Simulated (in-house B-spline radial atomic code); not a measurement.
# Cm³⁸⁺: binding energies from hole states

Wanted: ΔSCF binding energies of Cm³⁸⁺.

The numbers are computed with in-house B-spline radial atomic code version 1 (Dirac-Hartree-Fock, average of configuration, Fermi nucleus, basis-set limit), except any that are marked as measured or tabulated.

**1. The atom as given**

* element: curium (Z = 96)
* charge: +38
* electrons: 58
* configuration: [Kr] 4d10 4f12
* Hamiltonian: Dirac-Coulomb
* nucleus: Fermi, rms radius 5.815 fm

The outer shells:

[Kr] 4d10 4f12
```
[Kr] core
4d [↑↓][↑↓][↑↓][↑↓][↑↓]
4f [↑↓][↑↓][↑↓][↑↓][↑↓][↑ ][↑ ]
```

The boxes draw the filling by Hund's rule, which heavy ions in jj coupling don't follow; these runs average over all states of the configuration.

Settings of the run:

```ini
Z = 96
electrons = 58.0
configuration = [Kr] 4d10 4f12
hamiltonian = dirac
method = hf
spin_polarised = False
nucleus = fermi
rms_radius = 5.815319278795736
mass_number = 247
atomic_mass = 247.070352678
speed_of_light = 137.035999084
```

From the earlier run of the reference: total energy -30566.553142 hartree. Levels, eight at most:

```tsv
orbital	occupation	energy (eV)	<r> (bohr)
3d5/2	6	-5370.84	0.1329
4s1/2	2	-2958.32	0.2941
4p1/2	2	-2776.76	0.2911
4p3/2	4	-2460.84	0.3238
4d3/2	4	-2173.31	0.3162
4d5/2	6	-2114.23	0.3258
4f5/2	5.14286	-1745.93	0.3043
4f7/2	6.85714	-1729.60	0.3087
```

**2. The 3d5/2 hole**

In configurations, a minus sign after the shell means j = l − 1/2 and a plus sign j = l + 1/2; the count of electrons follows.

Changes to the settings of step 1:

```diff
@@ -1,4 +1,4 @@
 Z = 96
-electrons = 58.0
-configuration = [Kr] 4d10 4f12
+electrons = 57.0
+configuration = 1s2 2s2 2p6 3s2 3p6 3d-4 3d+5 4s2 4p6 4d10 4f12
 hamiltonian = dirac
```

Main fields of the result record, rounded:

```text
{
  "status": "converged",
  "scf [iteration, energy, orbital gradient]": [
    [1, -30176.5222724, 6.72],
    [2, -30349.5232473, 2.6],
    [3, -30367.3880122, 0.872],
    [4, -30369.6069411, 0.298],
    [5, -30369.8670606, 0.0987],
    [6, -30369.8992099, 0.00274],
    [7, -30369.8992341, 5.34e-05],
    [8, -30369.8992341, 1.02e-06],
    [9, -30369.8992341, 8.81e-08]
  ],
  "energy [hartree]": {"total": -30369.8992341, "kinetic": 38217.715702, "nuclear": -76183.9920178, "coulomb": 8035.08455881, "exact_exchange": -438.707477175},
  "breit [hartree]": {"gaunt": 48.14571, "retardation": -5.006188, "frequency_dependence": -1.227418},
  "qed [hartree]": {"self_energy": 40.7644, "uehling": -10.88034, "wichmann_kroll": 0.6069594},
  "recoil [hartree]": 0.03840428,
  "total_with_corrections [hartree]": -30297.4577152,
  "orbitals [hartree, bohr; first row names the columns]": [
    ["name", "occ", "eps", "<r>"],
    ["1s1/2", 2.0, -4804.7072, 0.012807],
    ["2s1/2", 2.0, -964.35282, 0.052842],
    ["2p1/2", 2.0, -932.59626, 0.042576],
    ["2p3/2", 4.0, -757.81266, 0.05329],
    ["3s1/2", 2.0, -288.66101, 0.13714],
    ["3p1/2", 2.0, -274.44895, 0.12851],
    ["3p3/2", 4.0, -232.60669, 0.1474],
    ["3d3/2", 4.0, -210.83756, 0.1267],
    ["3d5/2", 5.0, -202.55061, 0.13287],
    ["4s1/2", 2.0, -111.89105, 0.292],
    ["4p1/2", 2.0, -105.26531, 0.28866],
    ["4p3/2", 4.0, -93.402019, 0.32098],
    ["4d3/2", 4.0, -82.939668, 0.31246],
    ["4d5/2", 6.0, -80.657955, 0.32143],
    ["4f5/2", 5.1429, -67.286044, 0.29867],
    ["4f7/2", 6.8571, -66.57864, 0.30343]
  ],
  "sum_r [bohr^k]": {"-1": 793.7894, "1": 11.96195, "2": 3.644821},
  "energy_minus_base [hartree]": 196.653908,
  "energy_minus_base_with_corrections [hartree]": 196.380371
}
```

It took 0.52 s on 1 thread, shared host.

energy_minus_base is the energy less that of the reference run.

**3. The 4s hole**

Changes to the settings of step 2:

```diff
@@ -2,3 +2,3 @@
 electrons = 57.0
-configuration = 1s2 2s2 2p6 3s2 3p6 3d-4 3d+5 4s2 4p6 4d10 4f12
+configuration = 1s2 2s2 2p6 3s2 3p6 3d10 4s1 4p6 4d10 4f12
 hamiltonian = dirac
```

From the record:

```text
{
  "status": "converged",
  "scf [iteration, energy, orbital gradient]": [
    [1, -30279.5324865, 6.49],
    [2, -30439.3878388, 2.0],
    [3, -30455.7072703, 0.702],
    [4, -30457.7205149, 0.249],
    [5, -30457.9566927, 0.0729],
    [6, -30457.9857218, 0.00276],
    [7, -30457.9857452, 5.42e-05],
    [8, -30457.9857452, 9.81e-07],
    [9, -30457.9857452, 7.53e-08]
  ],
  "energy [hartree]": {"total": -30457.9857452, "kinetic": 38255.6994808, "nuclear": -76386.7320777, "coulomb": 8115.48854259, "exact_exchange": -442.441690855},
  "breit [hartree]": {"gaunt": 48.30836, "retardation": -5.036321, "frequency_dependence": -1.233135},
  "qed [hartree]": {"self_energy": 40.58214, "uehling": -10.82792, "wichmann_kroll": 0.6042061},
  "recoil [hartree]": 0.03803305,
  "total_with_corrections [hartree]": -30385.5503838,
  "orbitals [hartree, bohr; first row names the columns]": [
    ["name", "occ", "eps", "<r>"],
    ["1s1/2", 2.0, -4801.8758, 0.012806],
    ["2s1/2", 2.0, -961.26849, 0.052861],
    ["2p1/2", 2.0, -929.48499, 0.04258],
    ["2p3/2", 4.0, -754.89158, 0.05332],
    ["3s1/2", 2.0, -286.77693, 0.13758],
    ["3p1/2", 2.0, -272.406, 0.12888],
    ["3p3/2", 4.0, -231.08078, 0.14782],
    ["3d3/2", 4.0, -208.67733, 0.12725],
    ["3d5/2", 6.0, -200.53643, 0.13279],
    ["4s1/2", 1.0, -111.47567, 0.29295],
    ["4p1/2", 2.0, -104.47155, 0.29001],
    ["4p3/2", 4.0, -92.759281, 0.32259],
    ["4d3/2", 4.0, -82.390105, 0.31436],
    ["4d5/2", 6.0, -80.187132, 0.3238],
    ["4f5/2", 5.1429, -66.797313, 0.30142],
    ["4f7/2", 6.8571, -66.1834, 0.30572]
  ],
  "sum_r [bohr^k]": {"-1": 795.9002, "1": 11.86975, "2": 3.61238},
  "energy_minus_base [hartree]": 108.567397,
  "energy_minus_base_with_corrections [hartree]": 108.287702
}
```

It took 0.53 s on 1 thread, shared host.

**4. The 4p1/2 hole**

Changes to the settings of step 3:

```diff
@@ -2,3 +2,3 @@
 electrons = 57.0
-configuration = 1s2 2s2 2p6 3s2 3p6 3d10 4s1 4p6 4d10 4f12
+configuration = 1s2 2s2 2p6 3s2 3p6 3d10 4s2 4p-1 4p+4 4d10 4f12
 hamiltonian = dirac
```

From the record:

```text
{
  "status": "converged",
  "scf [iteration, energy, orbital gradient]": [
    [1, -30286.5600118, 6.53],
    [2, -30446.2030967, 1.99],
    [3, -30462.398456, 0.721],
    [4, -30464.4012506, 0.256],
    [5, -30464.6370003, 0.075],
    [6, -30464.6658188, 0.00273],
    [7, -30464.6658417, 4.62e-05],
    [8, -30464.6658417, 9.33e-07]
  ],
  "energy [hartree]": {"total": -30464.6658417, "kinetic": 38265.4758072, "nuclear": -76400.7774039, "coulomb": 8113.46789502, "exact_exchange": -442.832140062},
  "breit [hartree]": {"gaunt": 48.21002, "retardation": -5.027408, "frequency_dependence": -1.23651},
  "qed [hartree]": {"self_energy": 40.72888, "uehling": -10.86696, "wichmann_kroll": 0.6061065},
  "recoil [hartree]": 0.03829535,
  "total_with_corrections [hartree]": -30392.2134095,
  "orbitals [hartree, bohr; first row names the columns]": [
    ["name", "occ", "eps", "<r>"],
    ["1s1/2", 2.0, -4802.1244, 0.012806],
    ["2s1/2", 2.0, -961.42455, 0.052853],
    ["2p1/2", 2.0, -929.50461, 0.042585],
    ["2p3/2", 4.0, -754.99821, 0.053317],
    ["3s1/2", 2.0, -286.91071, 0.13745],
    ["3p1/2", 2.0, -272.33554, 0.129],
    ["3p3/2", 4.0, -231.13914, 0.14781],
    ["3d3/2", 4.0, -208.68814, 0.12723],
    ["3d5/2", 6.0, -200.5812, 0.13278],
    ["4s1/2", 2.0, -111.14334, 0.29318],
    ["4p1/2", 1.0, -104.82434, 0.28976],
    ["4p3/2", 4.0, -92.941053, 0.32234],
    ["4d3/2", 4.0, -82.225588, 0.31456],
    ["4d5/2", 6.0, -80.254914, 0.32367],
    ["4f5/2", 5.1429, -66.749699, 0.3014],
    ["4f7/2", 6.8571, -66.215631, 0.30565]
  ],
  "sum_r [bohr^k]": {"-1": 796.0473, "1": 11.87122, "2": 3.612585},
  "energy_minus_base [hartree]": 101.8873,
  "energy_minus_base_with_corrections [hartree]": 101.624677
}
```

It took 0.47 s on 1 thread, shared host.

**5. The 4p3/2 hole**

Changes to the settings of step 4:

```diff
@@ -2,3 +2,3 @@
 electrons = 57.0
-configuration = 1s2 2s2 2p6 3s2 3p6 3d10 4s2 4p-1 4p+4 4d10 4f12
+configuration = 1s2 2s2 2p6 3s2 3p6 3d10 4s2 4p-2 4p+3 4d10 4f12
 hamiltonian = dirac
```

From the record:

```text
{
  "status": "converged",
  "scf [iteration, energy, orbital gradient]": [
    [1, -30298.7998343, 6.53],
    [2, -30457.7426139, 1.98],
    [3, -30473.9721821, 0.716],
    [4, -30475.972511, 0.253],
    [5, -30476.2068541, 0.079],
    [6, -30476.2357243, 0.00278],
    [7, -30476.2357479, 6.51e-05],
    [8, -30476.2357479, 1.27e-06],
    [9, -30476.2357479, 8.67e-08]
  ],
  "energy [hartree]": {"total": -30476.2357479, "kinetic": 38311.0895063, "nuclear": -76468.6886498, "coulomb": 8124.86775169, "exact_exchange": -443.504356185},
  "breit [hartree]": {"gaunt": 48.31998, "retardation": -5.0285, "frequency_dependence": -1.214127},
  "qed [hartree]": {"self_energy": 40.73336, "uehling": -10.87611, "wichmann_kroll": 0.6067009},
  "recoil [hartree]": 0.03813184,
  "total_with_corrections [hartree]": -30403.6563173,
  "orbitals [hartree, bohr; first row names the columns]": [
    ["name", "occ", "eps", "<r>"],
    ["1s1/2", 2.0, -4801.5899, 0.012806],
    ["2s1/2", 2.0, -961.10966, 0.052856],
    ["2p1/2", 2.0, -929.27995, 0.04258],
    ["2p3/2", 4.0, -754.65059, 0.053324],
    ["3s1/2", 2.0, -286.66421, 0.13749],
    ["3p1/2", 2.0, -272.22626, 0.12888],
    ["3p3/2", 4.0, -230.85288, 0.148],
    ["3d3/2", 4.0, -208.48111, 0.12727],
    ["3d5/2", 6.0, -200.32751, 0.13281],
    ["4s1/2", 2.0, -111.04089, 0.29318],
    ["4p1/2", 2.0, -104.54947, 0.29007],
    ["4p3/2", 3.0, -92.882578, 0.32236],
    ["4d3/2", 4.0, -82.329677, 0.31454],
    ["4d5/2", 6.0, -80.023013, 0.32403],
    ["4f5/2", 5.1429, -66.697343, 0.30181],
    ["4f7/2", 6.8571, -66.052141, 0.30609]
  ],
  "sum_r [bohr^k]": {"-1": 796.7549, "1": 11.84745, "2": 3.596472},
  "energy_minus_base [hartree]": 90.3173939,
  "energy_minus_base_with_corrections [hartree]": 90.1817688
}
```

Wall time 0.6 s (1 thread, shared host).

Radial density 4πr²n(r) and radial functions P(r) = rR(r):

```tsv
r (bohr)	4πr²n	4p3/2	4f7/2
0.00108	31.72	0.0086	0.0000
0.00156	49.13	0.0168	0.0000
0.00225	72.77	0.0323	0.0000
0.00324	101.4	0.0609	0.0000
0.00468	130.4	0.1128	0.0000
0.00675	149.6	0.2019	0.0001
0.00973	149.8	0.3440	0.0004
0.0140	135.9	0.5439	0.0016
0.0202	135.4	0.7703	0.0059
0.0292	167.1	0.8986	0.0206
0.0421	185.6	0.6957	0.0663
0.0607	156.8	-0.0259	0.1920
0.0875	162.9	-0.9846	0.4816
0.126	173.6	-1.1633	0.9980
0.182	114.8	0.2019	1.6248
0.262	120.2	1.8468	1.9204
0.378	77.74	1.8147	1.5090
0.545	12.84	0.6806	0.6827
0.786	0.3712	0.0848	0.1383
1.13	0.001092	0.0025	0.0088
```

On the record's full grid the radial density has clear maxima near r = 0.0081, 0.042, 0.10, 0.26 bohr.

X-ray form factor of the spherical density:

```tsv
sinθ/λ (1/Å)	f (electrons)
0	57.000
0.1	56.736
0.2	55.954
0.3	54.686
0.4	52.981
0.6	48.528
0.8	43.209
1	37.657
1.4	27.783
1.8	20.978
2.5	15.094
4	9.410
6	5.469
```

**6. The 4d3/2 hole**

Changes to the settings of step 5:

```diff
@@ -2,3 +2,3 @@
 electrons = 57.0
-configuration = 1s2 2s2 2p6 3s2 3p6 3d10 4s2 4p-2 4p+3 4d10 4f12
+configuration = 1s2 2s2 2p6 3s2 3p6 3d10 4s2 4p6 4d-3 4d+6 4f12
 hamiltonian = dirac
```

From the record:

```text
{
  "status": "converged",
  "scf [iteration, energy, orbital gradient]": [
    [1, -30310.6199708, 6.51],
    [2, -30468.729303, 1.95],
    [3, -30484.5872091, 0.707],
    [4, -30486.5547805, 0.251],
    [5, -30486.7875603, 0.0742],
    [6, -30486.8157753, 0.00272],
    [7, -30486.8157976, 5.66e-05],
    [8, -30486.8157976, 7.05e-07]
  ],
  "energy [hartree]": {"total": -30486.8157976, "kinetic": 38322.978347, "nuclear": -76488.2230505, "coulomb": 8122.5977959, "exact_exchange": -444.168890048},
  "breit [hartree]": {"gaunt": 48.37093, "retardation": -5.042843, "frequency_dependence": -1.231035},
  "qed [hartree]": {"self_energy": 40.7603, "uehling": -10.87623, "wichmann_kroll": 0.6067296},
  "recoil [hartree]": 0.03819751,
  "total_with_corrections [hartree]": -30414.1897409,
  "orbitals [hartree, bohr; first row names the columns]": [
    ["name", "occ", "eps", "<r>"],
    ["1s1/2", 2.0, -4801.4618, 0.012807],
    ["2s1/2", 2.0, -961.18227, 0.052857],
    ["2p1/2", 2.0, -929.26068, 0.042581],
    ["2p3/2", 4.0, -754.76666, 0.053322],
    ["3s1/2", 2.0, -286.756, 0.13746],
    ["3p1/2", 2.0, -272.27758, 0.12887],
    ["3p3/2", 4.0, -230.97541, 0.14784],
    ["3d3/2", 4.0, -208.48325, 0.12741],
    ["3d5/2", 6.0, -200.42714, 0.13279],
    ["4s1/2", 2.0, -111.23605, 0.29318],
    ["4p1/2", 2.0, -104.40036, 0.29005],
    ["4p3/2", 4.0, -92.895498, 0.32244],
    ["4d3/2", 3.0, -82.362111, 0.31433],
    ["4d5/2", 6.0, -80.191352, 0.32386],
    ["4f5/2", 5.1429, -66.59882, 0.30163],
    ["4f7/2", 6.8571, -66.127935, 0.306]
  ],
  "sum_r [bohr^k]": {"-1": 796.9584, "1": 11.85203, "2": 3.598475},
  "energy_minus_base [hartree]": 79.7373443,
  "energy_minus_base_with_corrections [hartree]": 79.6483453
}
```

Run time: 0.49 s. Hardware: 1 thread, shared host.

**7. The 4d5/2 hole**

Changes to the settings of step 6:

```diff
@@ -2,3 +2,3 @@
 electrons = 57.0
-configuration = 1s2 2s2 2p6 3s2 3p6 3d10 4s2 4p6 4d-3 4d+6 4f12
+configuration = 1s2 2s2 2p6 3s2 3p6 3d10 4s2 4p6 4d-4 4d+5 4f12
 hamiltonian = dirac
```

From the record:

```text
{
  "status": "converged",
  "scf [iteration, energy, orbital gradient]": [
    [1, -30312.8148214, 6.51],
    [2, -30470.8554684, 2.01],
    [3, -30486.7443855, 0.707],
    [4, -30488.7136242, 0.251],
    [5, -30488.9462016, 0.0751],
    [6, -30488.9744751, 0.00269],
    [7, -30488.9744973, 6.09e-05],
    [8, -30488.9744973, 1.14e-06],
    [9, -30488.9744973, 8.35e-08]
  ],
  "energy [hartree]": {"total": -30488.9744973, "kinetic": 38329.621175, "nuclear": -76500.0045843, "coulomb": 8125.73284084, "exact_exchange": -444.323928846},
  "breit [hartree]": {"gaunt": 48.40351, "retardation": -5.043071, "frequency_dependence": -1.229334},
  "qed [hartree]": {"self_energy": 40.75499, "uehling": -10.87608, "wichmann_kroll": 0.6067221},
  "recoil [hartree]": 0.03819623,
  "total_with_corrections [hartree]": -30416.3195648,
  "orbitals [hartree, bohr; first row names the columns]": [
    ["name", "occ", "eps", "<r>"],
    ["1s1/2", 2.0, -4801.3372, 0.012807],
    ["2s1/2", 2.0, -961.08396, 0.052858],
    ["2p1/2", 2.0, -929.2148, 0.042585],
    ["2p3/2", 4.0, -754.6295, 0.053322],
    ["3s1/2", 2.0, -286.69405, 0.13747],
    ["3p1/2", 2.0, -272.23539, 0.12888],
    ["3p3/2", 4.0, -230.90424, 0.14783],
    ["3d3/2", 4.0, -208.50541, 0.12726],
    ["3d5/2", 6.0, -200.31109, 0.13296],
    ["4s1/2", 2.0, -111.2038, 0.29322],
    ["4p1/2", 2.0, -104.59898, 0.29009],
    ["4p3/2", 4.0, -92.759353, 0.32256],
    ["4d3/2", 4.0, -82.361787, 0.31452],
    ["4d5/2", 5.0, -80.144995, 0.32382],
    ["4f5/2", 5.1429, -66.700815, 0.30181],
    ["4f7/2", 6.8571, -65.998894, 0.30605]
  ],
  "sum_r [bohr^k]": {"-1": 797.0811, "1": 11.84539, "2": 3.593752},
  "energy_minus_base [hartree]": 77.5786446,
  "energy_minus_base_with_corrections [hartree]": 77.5185214
}
```

It took 0.52 s on 1 thread, shared host.

**8. The 4f hole**

Changes to the settings of step 7:

```diff
@@ -2,3 +2,3 @@
 electrons = 57.0
-configuration = 1s2 2s2 2p6 3s2 3p6 3d10 4s2 4p6 4d-4 4d+5 4f12
+configuration = 1s2 2s2 2p6 3s2 3p6 3d10 4s2 4p6 4d10 4f11
 hamiltonian = dirac
```

From the record:

```text
{
  "status": "converged",
  "scf [iteration, energy, orbital gradient]": [
    [1, -30331.1334188, 6.49],
    [2, -30485.9570784, 1.89],
    [3, -30500.7614145, 0.688],
    [4, -30502.6255593, 0.246],
    [5, -30502.8517319, 0.072],
    [6, -30502.8779206, 0.00236],
    [7, -30502.877937, 5.29e-05],
    [8, -30502.877937, 1.04e-06],
    [9, -30502.877937, 6.97e-08]
  ],
  "energy [hartree]": {"total": -30502.877937, "kinetic": 38344.286379, "nuclear": -76526.2246267, "coulomb": 8124.55045183, "exact_exchange": -445.490141171},
  "breit [hartree]": {"gaunt": 48.45549, "retardation": -5.052974, "frequency_dependence": -1.230481},
  "qed [hartree]": {"self_energy": 40.75827, "uehling": -10.87564, "wichmann_kroll": 0.606698},
  "recoil [hartree]": 0.03821143,
  "total_with_corrections [hartree]": -30430.1783677,
  "orbitals [hartree, bohr; first row names the columns]": [
    ["name", "occ", "eps", "<r>"],
    ["1s1/2", 2.0, -4801.0579, 0.012807],
    ["2s1/2", 2.0, -960.90924, 0.052864],
    ["2p1/2", 2.0, -928.98468, 0.042589],
    ["2p3/2", 4.0, -754.47906, 0.053332],
    ["3s1/2", 2.0, -286.78976, 0.13749],
    ["3p1/2", 2.0, -272.30121, 0.12891],
    ["3p3/2", 4.0, -231.00658, 0.14787],
    ["3d3/2", 4.0, -208.53676, 0.12729],
    ["3d5/2", 6.0, -200.40932, 0.13283],
    ["4s1/2", 2.0, -111.33833, 0.29311],
    ["4p1/2", 2.0, -104.66413, 0.28998],
    ["4p3/2", 4.0, -92.941382, 0.32234],
    ["4d3/2", 4.0, -82.376256, 0.3144],
    ["4d5/2", 6.0, -80.175922, 0.32381],
    ["4f5/2", 4.7143, -66.791074, 0.30142],
    ["4f7/2", 6.2857, -66.179167, 0.30571]
  ],
  "sum_r [bohr^k]": {"-1": 797.3542, "1": 11.85883, "2": 3.603119},
  "energy_minus_base [hartree]": 63.6752048,
  "energy_minus_base_with_corrections [hartree]": 63.6597184
}
```

It took 0.51 s on 1 thread, shared host.

**9. Binding energies**

| hole | ΔSCF (eV) | with Breit, QED, recoil (eV) | −ε of the parent (eV) | −ε less ΔSCF (eV) |
| --- | --- | --- | --- | --- |
| 3d5/2 | 5351.23 | 5343.78 | 5370.84 | 19.61 |
| 4s | 2954.27 | 2946.66 | 2958.32 | 4.05 |
| 4p1/2 | 2772.49 | 2765.35 | 2776.76 | 4.27 |
| 4p3/2 | 2457.66 | 2453.97 | 2460.84 | 3.17 |
| 4d3/2 | 2169.76 | 2167.34 | 2173.31 | 3.54 |
| 4d5/2 | 2111.02 | 2109.39 | 2114.23 | 3.20 |
| 4f | 1732.69 | 1732.27 | - | - |

What this shows: Relaxation of the remaining electrons brings each binding energy under −ε, by 19.6 eV for 3d5/2 and 3.20 eV for 4d5/2. A dash stands where an open shell is averaged over j, so that no single parent level belongs to the hole. Values are for the free ion, measured from the vacuum level.
